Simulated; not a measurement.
# TiIn4: from a guess to a relaxed structure

The task: take a trial cell of TiIn4 to zero force and stress.

Method: DFT PBE, scalar-relativistic, plane waves, PAW.

2 further runs of the same task are left out: 1 that didn't finish, 1 set aside as unsound or not needed.

**1. The structure to begin with**

It takes space group I-43m (No. 217, cubic). Conventional cell: a = 6.689 Å, b = 6.689 Å, c = 6.689 Å, α = 90.00°, β = 90.00°, γ = 90.00°. Ti (site symmetry -43m) is surrounded by 4 In at 1.99 Å. In (site symmetry 3m) is surrounded by 1 Ti at 1.99 Å.

Structure file:

```cif
data_structure
_symmetry_space_group_name_H-M 'P 1'
_symmetry_Int_Tables_number 1
_cell_length_a 5.7929
_cell_length_b 5.7929
_cell_length_c 5.7929
_cell_angle_alpha 109.471
_cell_angle_beta 109.471
_cell_angle_gamma 109.471
_cell_volume 149.65
loop_
_atom_site_label
_atom_site_type_symbol
_atom_site_fract_x
_atom_site_fract_y
_atom_site_fract_z
_atom_site_occupancy
Ti1 Ti 0.00000 0.00000 0.00000 1
In1 In 0.34400 0.34400 0.34400 1
In2 In 0.65600 0.00000 0.00000 1
In3 In 0.00000 0.00000 0.65600 1
In4 In 0.00000 0.65600 0.00000 1
```

A structure generator made this guess: species swapped into a database cell of SiF4 (I-43m, No. 217), with Ti on the Si sites and In on the F sites. Lengths come from tabulated atomic sizes and are only a guess.

**2. The guess as it stands, on a coarse mesh**

input.yaml reads:

```yaml
crystal:
  lattice:
    - [-3.34454903, 3.34454903, 3.34454903]
    - [3.34454903, -3.34454903, 3.34454903]
    - [3.34454903, 3.34454903, -3.34454903]
  atoms:
    - { symbol: Ti, position: [0.0, 0.0, 0.0] }
    - { symbol: In, position: [0.34400001, 0.34400001, 0.34400001] }
    - { symbol: In, position: [0.65599999, 0.0, 0.0] }
    - { symbol: In, position: [0.0, 0.0, 0.65599999] }
    - { symbol: In, position: [0.0, 0.65599999, 0.0] }
basis:
  ecutwfc: 420
kpoints:
  mp_grid: { grid: [4, 4, 4] }
hamiltonian:
  xc: pbe
scf:
  occupations: { method: gaussian, width: 0.1 }
  lower_state_search: "off"
output:
  forces: true
  stress: true
  eigenvalues: true
```

Run with:

```console
dft run input.yaml --threads 1 --pin off --max-ram 2560MiB --backend cpu --events-out ev --progress --plain --runs-dir out
```

Output (excerpt; [...] marks lines left out):

```text
Warning: RAYON_NUM_THREADS=1 ignored (pool sized by the plan → 1); use --threads N
[...]
Pseudopotentials: kind: paw
Pseudopotential: Ti, paw, valence charge 12, recommended cutoff 420 eV (normal), Ti.paw
Pseudopotential: In, paw, valence charge 13, recommended cutoff 420 eV (normal), In.paw
Functional definition: PBE
[...]
Crystal: 5 atoms, lattice volume = 149.649 Å³
Basis set: ecut = 420 eV, 2899 PW (Γ), exchange–correlation on 80×80×80 points (8 copies of the dense FFT grid, shifted against one another)
Bands: 39, of which v1, the nominal top of the filled ones, is band 32 counted from 1 (31 counted from 0)
Symmetry: 24 space group operations
Space group: I-43m (ITA 217), of the structure as read, at distance tolerance 5.3e-5 Å
[...]
SCF converged after 10 iterations
Free energy (F): -24874.136085 eV
[...]
E sigma→0 (E₀):  -24874.091741 eV
Entropy (-TS):   -0.088688 eV (-17.738 meV/atom)
Fermi energy:    7.020726 eV
[...]
--- Forces (eV/Å), atoms counted from 1 ---
  atom   1  Ti     0.00000000     0.00000000     0.00000000
  atom   2  In     8.35673813     8.35673813     8.35673813
  atom   3  In     8.35673813    -8.35673813    -8.35673813
  atom   4  In    -8.35673813    -8.35673813     8.35673813
  atom   5  In    -8.35673813     8.35673813    -8.35673813
[...]
--- Stress (GPa, compression-positive) ---
       36.120287      -0.000000       0.000000
        0.000000      36.120287       0.000000
        0.000000       0.000000      36.120287
  P = ⅓ Tr σ = 36.1203 GPa (361.203 kbar)
--- Band table (eV; the first three rows and the last of 8) ---
[...]
```

Wall time 5.3 s (1 thread of Arm Neoverse V1, shared host); peak memory 0.35 GiB.

The probe gives pressure 36.1 GPa, largest force 14.47 eV/Å, gap on this mesh none (metal). A guess like this is first relaxed loosely on the coarse mesh.

(Part 1 of 3 ends here.)
